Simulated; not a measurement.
# InSb3N: lattice vibrations and screening

The task, for InSb3N: relax the cell, tighten the relaxation for response calculations, compute the phonons at Γ and, if it has a gap, its response to an electric field and read the electric field gradients at the nuclei.

Computed with an electronic-structure code (DFT PBE, scalar-relativistic, plane waves, PAW, unless a step's input says otherwise).

## (1) Starting point

The structure is cubic, space group Pm-3m (No. 221). Conventional cell: a = 3.990 Å, b = 3.990 Å, c = 3.990 Å, α = 90.00°, β = 90.00°, γ = 90.00°. In (site symmetry m-3m) is surrounded by 12 Sb at 2.82 Å. Sb (site symmetry 4/mmm) is surrounded by 2 N at 2.00 Å. N (site symmetry m-3m) has 6 Sb at 2.00 Å as nearest neighbours.

Coordinates:

```
In Sb N
1.0
     3.99046    0.00000    0.00000
     0.00000    3.99046    0.00000
     0.00000    0.00000    3.99046
In Sb N
1 3 1
Direct
  0.00000 0.00000 0.00000
  0.50000 0.50000 0.00000
  0.00000 0.50000 0.50000
  0.50000 0.00000 0.50000
  0.50000 0.50000 0.50000
```

The cell was made up by rule, so the compound may not exist in this form.

## (2) Quick check of gap, pressure and forces

The input, input.yaml:

```yaml
crystal:
  lattice:
    - [3.990459917, 0.0, 0.0]
    - [0.0, 3.990459917, 0.0]
    - [0.0, 0.0, 3.990459917]
  atoms:
    - { symbol: In, position: [0.0, 0.0, 0.0] }
    - { symbol: Sb, position: [0.5, 0.5, 0.0] }
    - { symbol: Sb, position: [0.0, 0.5, 0.5] }
    - { symbol: Sb, position: [0.5, 0.0, 0.5] }
    - { symbol: "N", position: [0.5, 0.5, 0.5] }
basis:
  ecutwfc: 420
kpoints:
  mp_grid: { grid: [4, 4, 4] }
hamiltonian:
  xc: pbe
scf:
  occupations: { method: gaussian, width: 0.1 }
output:
  forces: true
  stress: true
  eigenvalues: true
```

Standard output (excerpt; [...] marks lines left out):

```text
[...]
SCF converged after 6 iterations
Free energy (F): -25419.094853 eV
[...]
E sigma→0 (E₀):  -25419.090370 eV
Entropy (-TS):   -0.008966 eV (-1.793 meV/atom)
Fermi energy:    23.225347 eV
[...]
--- Forces (eV/Å), atoms counted from 1 ---
  atom   1  In    -0.00000000     0.00000000     0.00000000
  atom   2  Sb     0.00000000    -0.00000000    -0.00000000
  atom   3  Sb     0.00000000     0.00000000     0.00000000
  atom   4  Sb     0.00000000    -0.00000000     0.00000000
  atom   5  N      0.00000000    -0.00000000    -0.00000000
[...]
--- Stress (GPa, compression-positive) ---
      150.903768       0.000000       0.000000
        0.000000     150.903768      -0.000000
        0.000000      -0.000000     150.903768
  P = ⅓ Tr σ = 150.9038 GPa (1509.038 kbar)
--- Band table (eV; the first three rows and the last of 10) ---
[...]
```

Run time: 1.1 s. Hardware: 1 thread of an x86-64 CPU, shared host; peak memory 0.49 GiB.

The probe gives pressure 150.9 GPa, largest force 0.00 eV/Å, gap on this mesh none (metal). With stress or forces this large, a rough relaxation on a coarse mesh goes ahead of the careful one.

## (3) A loose first relaxation

Changes to input.yaml since step 2:

```diff
@@ -14,3 +14,3 @@
 kpoints:
-  mp_grid: { grid: [4, 4, 4] }
+  mp_grid: { grid: [6, 6, 6] }
 hamiltonian:
@@ -23 +23,6 @@
   eigenvalues: true
+relax:
+  adjacent_minimum: "off"
+  f_tol: 0.05
+  max_steps: 80
+  cell: { stress_tol: 0.5 }
```

Standard output:

```text
Warning: RAYON_NUM_THREADS=1 ignored (pool sized by the plan → 1); use --threads N
Engine: dft, x86_64-unknown-linux-gnu
Pseudopotentials: kind: paw
Pseudopotential: In, paw, valence charge 13, recommended cutoff 420 eV (normal), In.paw
Pseudopotential: Sb, paw, valence charge 15, recommended cutoff 420 eV (normal), Sb.paw
Pseudopotential: N, paw, valence charge 5, recommended cutoff 420 eV (normal), N.paw
Functional definition: PBE
  parameter kappa = 0.804
  parameter beta = 0.06672455060314922
  exchange = pbe_x(kappa = kappa, mu = beta*pi^2/3)
  correlation = pbe_c(beta = beta)
Crystal: 5 atoms, lattice volume = 63.543 Å³
Basis set: ecut = 420 eV, 1237 PW (Γ), exchange–correlation on 54×54×54 points (8 copies of the dense FFT grid, shifted against one another)
Bands: 38, of which v1, the nominal top of the filled ones, is band 32 counted from 1 (31 counted from 0)
Symmetry: 48 space group operations
Space group: Pm-3m (ITA 221), of the structure as read, at distance tolerance 4.0e-5 Å
k-points: 20 of 216
Non-local potential: In, projectors of the file, l = 0: 2, l = 1: 2, l = 2: 2, l = 3: 2
Non-local potential: Sb, projectors of the file, l = 0: 2, l = 1: 2, l = 2: 2, l = 3: 2
Non-local potential: N, projectors of the file, l = 0: 2, l = 1: 2, l = 2: 1
PAW form: soft (Blöchl's): semilocal exchange-correlation on the pseudo side does not see the compensation charge
PAW one-centre angular grid: In, 590 points (default); XC on 64 Gauss nodes
PAW one-centre angular grid: Sb, 590 points (default); XC on 64 Gauss nodes
PAW one-centre angular grid: N, 110 points (default); XC on 64 Gauss nodes
Initial density: superposition of atomic densities (neutral atoms: chi_scale 0, normalization atom), corrected by the library's trained network
Initial wavefunctions: pseudopotential atomic-orbital guess
Functional: x = pbe(κ = 0.804, μ = 0.2195149727645171), c = pbe(β = 0.06672455060314922)
SCF iter   1: F=—  HF=-25418.755208 eV  |F-HF|=—  |Δ(HF+E_count)|=         —  Δρ=7.24e-3  dr2=3.20e-2  ethr=1.77e-3  ⟨swp⟩=6.9  Hψ=3677  notcnv=0
preconditioner: auto → Resta (q_TF=auto, 2.724 Å⁻¹)  ε∞=3.4  [insulator: Δε(μ)=0.174 eV  Ē_g=23.794 eV  σ=0.100 eV  W_gap=0.51  n_scr=18 (ndim 8)  ℏωp=37.0 eV  f_vac=0.000  D(μ)=1.58/eV (n_scr^D=6)  ε∞_Penn≈3.4]
SCF iter   2: F=—  HF=-25418.747639 eV  |F-HF|=—  |Δ(HF+E_count)|=   7.57e-3  Δρ=4.35e-3  dr2=9.97e-3  ethr=5.08e-5  ⟨swp⟩=1.3  Hψ=969  notcnv=0
SCF iter   3: F=—  HF=-25418.745215 eV  |F-HF|=—  |Δ(HF+E_count)|=   2.42e-3  Δρ=4.62e-4  dr2=1.00e-4  ethr=1.58e-5  ⟨swp⟩=2.4  Hψ=1154  notcnv=0
SCF iter   4: F=—  HF=-25418.745212 eV  |F-HF|=—  |Δ(HF+E_count)|=   3.30e-6  Δρ=1.35e-4  dr2=1.05e-5  ethr=1.59e-7  ⟨swp⟩=2.1  Hψ=1226  notcnv=0
SCF iter   5: F=—  HF=-25418.745189 eV  |F-HF|=—  |Δ(HF+E_count)|=   2.26e-5  Δρ=5.63e-5  dr2=1.33e-6  ethr=1.67e-8  ⟨swp⟩=2.0  Hψ=1054  notcnv=0
SCF iter   6: F=-25418.745189 eV  HF=-25418.745189 eV  |F-HF|=3.34e-8  |Δ(HF+E_count)|=   8.30e-8  Δρ=1.65e-5  dr2=9.36e-8  ethr=1.59e-10  ⟨swp⟩=7.8  Hψ=3408  notcnv=0
SCF 1 converged in 6 iterations: F = -25418.745189 eV  dr2 = 9.36e-8
relax step   1: F+E_penalty+E_count = -25418.74518900 eV  Δ(F+E_penalty+E_count) = +0.000e0 eV  max|allowed force component| = 2.646e-28 eV/Å  Δτ_max = 0.0000 Å  P = +152.016 GPa  Ω = 63.543 Å³  (6 SCF iters, dr2 threshold 1.00e-7 eV, accepted)
Crystal: 5 atoms, lattice volume = 73.297 Å³
Basis set: ecut = 420 eV, 1365 PW (Γ), exchange–correlation on 54×54×54 points (8 copies of the dense FFT grid, shifted against one another)
Initial density: handed on by an earlier stage of this run
Initial wavefunctions: those handed on with the density
iter 1 solved again at ethr=6.38e-4 eV; its pass at ethr=3.10e-3 eV (dr2=4.02e-1 eV) is discarded
SCF iter   1: F=—  HF=-25425.720521 eV  |F-HF|=—  |Δ(HF+E_count)|=         —  Δρ=2.37e-2  dr2=4.06e-1  ethr=6.38e-4  ⟨swp⟩=1.1  Hψ=4462  notcnv=0
preconditioner: auto → Kerker (q_TF=auto, 2.660 Å⁻¹)  [metal: Δε(μ)=0.097 eV  Ē_g=23.037 eV  σ=0.100 eV  W_gap=0.45  n_scr=26 (ndim 8)  ℏωp=34.4 eV  f_vac=0.000  D(μ)=2.07/eV (n_scr^D=18)]
SCF iter   2: F=—  HF=-25425.634916 eV  |F-HF|=—  |Δ(HF+E_count)|=   8.56e-2  Δρ=4.99e-3  dr2=1.14e-2  ethr=6.38e-4  ⟨swp⟩=2.1  Hψ=1210  notcnv=0
SCF iter   3: F=—  HF=-25425.636135 eV  |F-HF|=—  |Δ(HF+E_count)|=   1.22e-3  Δρ=2.70e-3  dr2=3.31e-3  ethr=1.80e-5  ⟨swp⟩=1.6  Hψ=898  notcnv=0
SCF iter   4: F=—  HF=-25425.636354 eV  |F-HF|=—  |Δ(HF+E_count)|=   2.19e-4  Δρ=3.11e-4  dr2=1.21e-4  ethr=5.26e-6  ⟨swp⟩=2.0  Hψ=835  notcnv=0
SCF iter   5: F=—  HF=-25425.636425 eV  |F-HF|=—  |Δ(HF+E_count)|=   7.07e-5  Δρ=8.29e-5  dr2=8.02e-6  ethr=1.92e-7  ⟨swp⟩=2.0  Hψ=912  notcnv=0
SCF iter   6: F=—  HF=-25425.636423 eV  |F-HF|=—  |Δ(HF+E_count)|=   2.13e-6  Δρ=2.54e-5  dr2=7.37e-7  ethr=1.27e-8  ⟨swp⟩=2.0  Hψ=1054  notcnv=0
SCF iter   7: F=-25425.636423 eV  HF=-25425.636423 eV  |F-HF|=3.28e-9  |Δ(HF+E_count)|=   5.17e-8  Δρ=3.98e-6  dr2=9.79e-9  ethr=7.94e-10  ⟨swp⟩=7.5  Hψ=3136  notcnv=0
SCF 2 converged in 7 iterations: F = -25425.636423 eV  dr2 = 9.79e-9
relax step   2: F+E_penalty+E_count = -25425.63642270 eV  Δ(F+E_penalty+E_count) = -6.891e0 eV  max|allowed force component| = 1.562e-29 eV/Å  Δτ_max = 0.0000 Å  P = +82.265 GPa  Ω = 73.297 Å³  energy of the carried Pulay correction = -1.607e-2 eV  (7 SCF iters, dr2 threshold 5.00e-7 eV, accepted)
Crystal: 5 atoms, lattice volume = 84.001 Å³
Basis set: ecut = 420 eV, 1647 PW (Γ), exchange–correlation on 54×54×54 points (8 copies of the dense FFT grid, shifted against one another)
iter 1 solved again at ethr=4.08e-4 eV; its pass at ethr=3.10e-3 eV (dr2=2.57e-1 eV) is discarded
SCF iter   1: F=—  HF=-25429.634480 eV  |F-HF|=—  |Δ(HF+E_count)|=         —  Δρ=1.76e-2  dr2=2.59e-1  ethr=4.08e-4  ⟨swp⟩=1.0  Hψ=4498  notcnv=0
preconditioner: auto → Resta (q_TF=auto, 2.601 Å⁻¹)  ε∞=3.1  [insulator: Δε(μ)=0.145 eV  Ē_g=22.263 eV  σ=0.100 eV  W_gap=0.66  n_scr=26 (ndim 8)  ℏωp=32.2 eV  f_vac=0.000  D(μ)=1.57/eV (n_scr^D=6)  ε∞_Penn≈3.1]
SCF iter   2: F=—  HF=-25429.588999 eV  |F-HF|=—  |Δ(HF+E_count)|=   4.55e-2  Δρ=7.18e-3  dr2=4.49e-2  ethr=4.08e-4  ⟨swp⟩=2.0  Hψ=1005  notcnv=0
preconditioner: auto → Kerker (q_TF=auto, 2.601 Å⁻¹)  [metal: Δε(μ)=0.084 eV  Ē_g=22.240 eV  σ=0.100 eV  W_gap=0.38  n_scr=26 (ndim 8)  ℏωp=32.2 eV  f_vac=0.000  D(μ)=1.72/eV (n_scr^D=6)]
SCF iter   3: F=—  HF=-25429.581202 eV  |F-HF|=—  |Δ(HF+E_count)|=   7.80e-3  Δρ=1.20e-3  dr2=6.12e-4  ethr=7.13e-5  ⟨swp⟩=2.0  Hψ=1179  notcnv=0
SCF iter   4: F=—  HF=-25429.581265 eV  |F-HF|=—  |Δ(HF+E_count)|=   6.22e-5  Δρ=1.34e-4  dr2=1.37e-5  ethr=9.71e-7  ⟨swp⟩=2.0  Hψ=902  notcnv=0
SCF iter   5: F=—  HF=-25429.581493 eV  |F-HF|=—  |Δ(HF+E_count)|=   2.29e-4  Δρ=3.71e-5  dr2=2.33e-6  ethr=2.17e-8  ⟨swp⟩=2.0  Hψ=1087  notcnv=0
SCF iter   6: F=-25429.581493 eV  HF=-25429.581493 eV  |F-HF|=2.58e-7  |Δ(HF+E_count)|=   4.50e-7  Δρ=1.24e-5  dr2=3.50e-7  ethr=7.94e-10  ⟨swp⟩=6.8  Hψ=3119  notcnv=0
SCF 3 converged in 6 iterations: F = -25429.581493 eV  dr2 = 3.50e-7
relax step   3: F+E_penalty+E_count = -25429.58149270 eV  Δ(F+E_penalty+E_count) = -3.945e0 eV  max|allowed force component| = 1.515e-29 eV/Å  Δτ_max = 0.0000 Å  P = +40.250 GPa  Ω = 84.001 Å³  energy of the carried Pulay correction = -3.129e-2 eV  (6 SCF iters, dr2 threshold 5.00e-7 eV, accepted)
[... 12 lines left out ...]
relax step   4: F+E_penalty+E_count = -25431.46534548 eV  Δ(F+E_penalty+E_count) = -1.884e0 eV  max|allowed force component| = 9.177e-30 eV/Å  Δτ_max = 0.0000 Å  P = +13.925 GPa  Ω = 95.699 Å³  energy of the carried Pulay correction = -4.562e-2 eV  (7 SCF iters, dr2 threshold 5.00e-7 eV, accepted)
[... 12 lines left out ...]
relax step   5: F+E_penalty+E_count = -25431.78271356 eV  Δ(F+E_penalty+E_count) = -3.174e-1 eV  max|allowed force component| = 4.681e-30 eV/Å  Δτ_max = 0.0000 Å  P = -3.729 GPa  Ω = 106.730 Å³  energy of the carried Pulay correction = -5.740e-2 eV  (7 SCF iters, dr2 threshold 5.00e-7 eV, accepted)
[... 11 lines left out ...]
relax step   6: F+E_penalty+E_count = -25431.81485862 eV  Δ(F+E_penalty+E_count) = -3.215e-2 eV  max|allowed force component| = 6.916e-30 eV/Å  Δτ_max = 0.0000 Å  P = +0.016 GPa  Ω = 104.193 Å³  energy of the carried Pulay correction = -5.482e-2 eV  (6 SCF iters, dr2 threshold 5.00e-7 eV, accepted)
[... 12 lines left out ...]
relax step   7: F+E_penalty+E_count = -25432.38848012 eV  Δ(F+E_penalty+E_count) = -5.736e-1 eV  max|allowed force component| = 1.770e-29 eV/Å  Δτ_max = 0.0000 Å  P = +7.540 GPa  Ω = 104.193 Å³  stress off target by 7.54e0 GPa  SCF on the basis re-selected at this cell (its energy is not comparable with the rows above)  (7 SCF iters)
[... 12 lines left out ...]
relax step   8: F+E_penalty+E_count = -25432.54991918 eV  Δ(F+E_penalty+E_count) = -1.614e-1 eV  max|allowed force component| = 1.359e-29 eV/Å  Δτ_max = 0.0000 Å  P = +3.169 GPa  Ω = 109.259 Å³  energy of the carried Pulay correction = -4.847e-3 eV  (6 SCF iters, dr2 threshold 5.00e-7 eV, accepted)
[... 11 lines left out ...]
relax step   9: F+E_penalty+E_count = -25432.58905322 eV  Δ(F+E_penalty+E_count) = -3.913e-2 eV  max|allowed force component| = 3.564e-29 eV/Å  Δτ_max = 0.0000 Å  P = +0.457 GPa  Ω = 113.249 Å³  energy of the carried Pulay correction = -9.674e-3 eV  (6 SCF iters, dr2 threshold 5.00e-7 eV, accepted)
Basis set: ecut = 420 eV, 2205 PW (Γ), exchange–correlation on 72×72×72 points (8 copies of the dense FFT grid, shifted against one another)
iter 1 solved again at ethr=2.46e-7 eV; its pass at ethr=3.10e-3 eV (dr2=1.55e-4 eV) is discarded
SCF iter   1: F=—  HF=-25432.597856 eV  |F-HF|=—  |Δ(HF+E_count)|=         —  Δρ=2.52e-4  dr2=1.60e-5  ethr=2.46e-7  ⟨swp⟩=3.0  Hψ=4877  notcnv=0
preconditioner: auto → Kerker (q_TF=auto, 2.474 Å⁻¹)  [metal: Δε(μ)=0.058 eV  Ē_g=10.861 eV  σ=0.100 eV  W_gap=0.29  n_scr=26 (ndim 8)  ℏωp=20.0 eV  f_vac=0.000  D(μ)=2.30/eV (n_scr^D=18)]
SCF iter   2: F=—  HF=-25432.597912 eV  |F-HF|=—  |Δ(HF+E_count)|=   5.65e-5  Δρ=1.24e-4  dr2=2.70e-6  ethr=2.54e-8  ⟨swp⟩=2.0  Hψ=1072  notcnv=0
SCF iter   3: F=—  HF=-25432.597922 eV  |F-HF|=—  |Δ(HF+E_count)|=   9.48e-6  Δρ=1.92e-5  dr2=1.11e-7  ethr=4.29e-9  ⟨swp⟩=2.0  Hψ=1089  notcnv=0
iter 4 did not close the SCF: its close was put off for the readings that it lacked (scf_convergence_deferred on its scf_iter line)
SCF iter   4: F=-25432.597922 eV  HF=-25432.597922 eV  |F-HF|=1.57e-9  |Δ(HF+E_count)|=   1.74e-7  Δρ=1.47e-6  dr2=2.41e-9  ethr=1.76e-10  ⟨swp⟩=2.0  Hψ=1092  notcnv=0
iter 5 did not close the SCF: its close was put off for the readings that it lacked (scf_convergence_deferred on its scf_iter line)
SCF iter   5: F=-25432.597922 eV  HF=-25432.597922 eV  |F-HF|=3.24e-10  |Δ(HF+E_count)|=  2.51e-10  Δρ=5.25e-7  dr2=5.95e-10  ethr=3.82e-12  ⟨swp⟩=3.0  Hψ=1597  notcnv=0
SCF iter   6: F=-25432.597922 eV  HF=-25432.597922 eV  |F-HF|=3.64e-12  |Δ(HF+E_count)|=  7.28e-11  Δρ=1.44e-7  dr2=3.18e-11  ethr=1.00e-12  ⟨swp⟩=2.6  Hψ=2079  notcnv=0
SCF 10 converged in 6 iterations: F = -25432.597922 eV  dr2 = 3.18e-11
relax step  10: F+E_penalty+E_count = -25432.59792198 eV  Δ(F+E_penalty+E_count) = -8.869e-3 eV  max|allowed force component| = 1.552e-29 eV/Å  Δτ_max = 0.0000 Å  P = +0.429 GPa  Ω = 113.249 Å³  stress off target by 4.29e-1 GPa  SCF on the basis re-selected at this cell (its energy is not comparable with the rows above)  (6 SCF iters)
basis re-selected at this cell: Δ(F+E_penalty+E_count) = -8.869e-3 eV, ΔP = -0.028 GPa vs the last step (what re-selecting the basis moved, of the pressure what is left beyond the Pulay correction that the steps carried, after the strain that the cell walked since its last selection, with what the two solves' SCF thresholds leave and, on support functions, any second-order correction that the steps lacked; it is no measure of the basis error at this ecutwfc). The dense FFT grid was sized anew with the basis: this SCF ran on 36×36×36 points, the steps before it on 32×32×32, so part of this shift can come from that change (see relax.cell in the input reference). This SCF's stress stands 4.29e-1 GPa from its target on what of the cell is left free (relax.cell.stress_tol is 5.00e-1 GPa) and its largest allowed force component is 1.55e-29 eV/Å (relax.f_tol is 5.00e-2 eV/Å): within both
SCF converged after 6 iterations
Free energy (F): -25432.597922 eV
Harris-Foulkes:  -25432.597922 eV  (|F-HF|=3.64e-12)
Internal energy: -25432.586400 eV  (E = F + TS)
E sigma→0 (E₀):  -25432.592161 eV
Entropy (-TS):   -0.011522 eV (-2.304 meV/atom)
Fermi energy:    11.283480 eV
--- Per-component energies (eV) ---
  E_band       = -446.922880
  E_kinetic    = 987.881470
  E_local      = -5631.302970  (includes V_loc(G=0)·N_el)
  E_nonlocal   = 1497.432404
  E_hartree    = 2479.510646
  E_xc         = -690.747562
  E_vxc        = -464.163169  (∫ρ·V_xc dr)
  E_paw        = -18002.276821  (= ΣΔE_a)
  E_vpaw       = -1795.791963  (= ΣTr[D̂ρ^β])
  E_aug_tail   = 0.000110  (compensation charges beyond the density's cutoff)
  E_ewald      = -6073.083678
  E_smearing   = -0.011522  (= −TS)
  E_closure    = -0.000000  (closes the sum)
  Σ components = -25432.597922   (vs F -25432.597922, Δ=0.00e0)
--- Forces (eV/Å), atoms counted from 1 ---
  atom   1  In     0.00000000    -0.00000000     0.00000000
  atom   2  Sb    -0.00000000     0.00000000    -0.00000000
  atom   3  Sb    -0.00000000     0.00000000     0.00000000
  atom   4  Sb    -0.00000000     0.00000000     0.00000000
  atom   5  N      0.00000000     0.00000000     0.00000000
  max |Σ_I F_I| component: 3.81e-29 eV/Å
--- Stress (GPa, compression-positive) ---
        0.429164      -0.000000       0.000000
       -0.000000       0.429164      -0.000000
        0.000000      -0.000000       0.429164
  P = ⅓ Tr σ = 0.4292 GPa (4.292 kbar)
--- Band table (eV; the first three rows and the last of 20) ---
  k-point 0: bands = ["-18.2009", "-18.1758", "-18.1758", "-18.1758", "-18.1195", "-18.1195", "-18.0836", "-18.0836", "-18.0836", "-18.0730", "-18.0730", "-18.0564", "-18.0564", "-18.0564", "-18.0241", "-4.1757", "-3.2332", "-3.2332", "-3.2205", "-3.2205", "-3.2205", "1.7665", "3.5575", "3.5575", "5.0609", "5.0609", "5.0609", "8.6575", "9.9718", "9.9718", "9.9718", "11.5793", "11.5793", "11.5793", "15.9071", "15.9071", "16.1722", "16.1722"]
  k-point 1: bands = ["-18.1957", "-18.1755", "-18.1698", "-18.1698", "-18.1235", "-18.1194", "-18.0899", "-18.0899", "-18.0836", "-18.0728", "-18.0701", "-18.0567", "-18.0565", "-18.0565", "-18.0268", "-4.1137", "-3.2319", "-3.2297", "-3.2233", "-3.2233", "-3.2204", "1.5709", "2.8354", "3.5893", "5.1673", "5.1673", "6.4370", "7.8427", "9.8473", "9.8473", "10.9320", "11.0984", "11.3402", "11.3402", "15.5340", "15.9619", "15.9619", "16.3006"]
  k-point 2: bands = ["-18.1830", "-18.1750", "-18.1532", "-18.1532", "-18.1341", "-18.1193", "-18.1070", "-18.1070", "-18.0836", "-18.0724", "-18.0626", "-18.0572", "-18.0567", "-18.0567", "-18.0340", "-3.9769", "-3.2294", "-3.2290", "-3.2290", "-3.2230", "-3.2203", "0.9471", "2.5680", "3.6562", "5.4123", "5.4123", "6.9419", "8.6541", "9.3928", "9.3928", "10.3912", "11.2275", "11.2275", "12.2784", "14.2179", "15.2051", "15.4759", "15.4759"]
  k-point 19: bands = ["-18.1629", "-18.1629", "-18.1629", "-18.1320", "-18.1320", "-18.1320", "-18.1198", "-18.1198", "-18.1198", "-18.0773", "-18.0482", "-18.0482", "-18.0429", "-18.0429", "-18.0429", "-3.4634", "-3.2528", "-3.2528", "-3.2528", "-3.2035", "-3.2035", "1.5146", "1.5146", "1.5146", "6.3006", "6.3006", "6.3006", "6.5507", "10.4550", "10.4550", "10.4550", "10.8263", "14.0360", "14.0360", "14.6200", "14.6200", "14.6200", "17.3872"]
--- Relaxed structure (8 steps of the walk, 8 accepted, 2 SCFs on fresh bases) ---
  F+E_penalty+E_count = -25432.59792198 eV   max|allowed force component| = 1.552e-29 eV/Å   (the final SCF, on the basis selected at the relaxed cell)
  cell:  # Å, volume = 113.2487 Å³
    - [4.838132394397616, -8.084893412375585e-33, -1.4765462906968809e-33]
    - [-6.030568138362532e-33, 4.838132394397616, -5.777789833161708e-34]
    - [1.9259299443872367e-34, -6.4197664812907865e-34, 4.838132394397616]
  atoms:
    - { symbol: In, position: [-1.1004045560010267e-33, -8.36564867135423e-35, -6.435114362618955e-36] }
    - { symbol: Sb, position: [0.5, 0.5, -1.0296182980119877e-34] }
    - { symbol: Sb, position: [1.5444274470166532e-34, 0.5, 0.5] }
    - { symbol: Sb, position: [0.5, -3.732366330293032e-34, 0.5] }
    - { symbol: N, position: [0.5, 0.5, 0.5] }
```

Run time: 24 s. Hardware: 1 thread of an x86-64 CPU, shared host; peak memory 0.58 GiB.

The steps of the relaxation:

| step | E - E(step 1) (eV/cell) | largest force component (eV/Å) | pressure (GPa) | volume (Å³) |
| --- | --- | --- | --- | --- |
| 1 | 0.0000 | 0.0000 | 152.02 | 63.54 |
| 2 | -6.8912 | 0.0000 | 82.26 | 73.30 |
| 3 | -10.8363 | 0.0000 | 40.25 | 84.00 |
| 4 | -12.7202 | 0.0000 | 13.93 | 95.70 |
| 5 | -13.0375 | 0.0000 | -3.73 | 106.73 |
| 6 | -13.0697 | 0.0000 | 0.02 | 104.19 |
| 7 | -13.6433 | 0.0000 | 7.54 | 104.19 |
| 8 | -13.8047 | 0.0000 | 3.17 | 109.26 |
| 9 | -13.8439 | 0.0000 | 0.46 | 113.25 |
| 10 | -13.8527 | 0.0000 | 0.43 | 113.25 |

Step 1 is the start. Steps 7, 10 each repeat the geometry before them on a plane-wave basis chosen anew, so the energy can jump there without any move.

|  | before | after | change |
| --- | --- | --- | --- |
| a (Å) | 3.990 | 4.838 | +21.2 % |
| b (Å) | 3.990 | 4.838 | +21.2 % |
| c (Å) | 3.990 | 4.838 | +21.2 % |
| volume (Å³/atom) | 12.71 | 22.65 | +78.2 % |
| shortest distance (Å) | 1.995 | 2.419 | +21.2 % |
| space group (0.01 Å) | Pm-3m | Pm-3m | same |

The run keeps the 48 symmetry operations of the start, so it could not have lowered the symmetry.

[end of part 1 of 4]
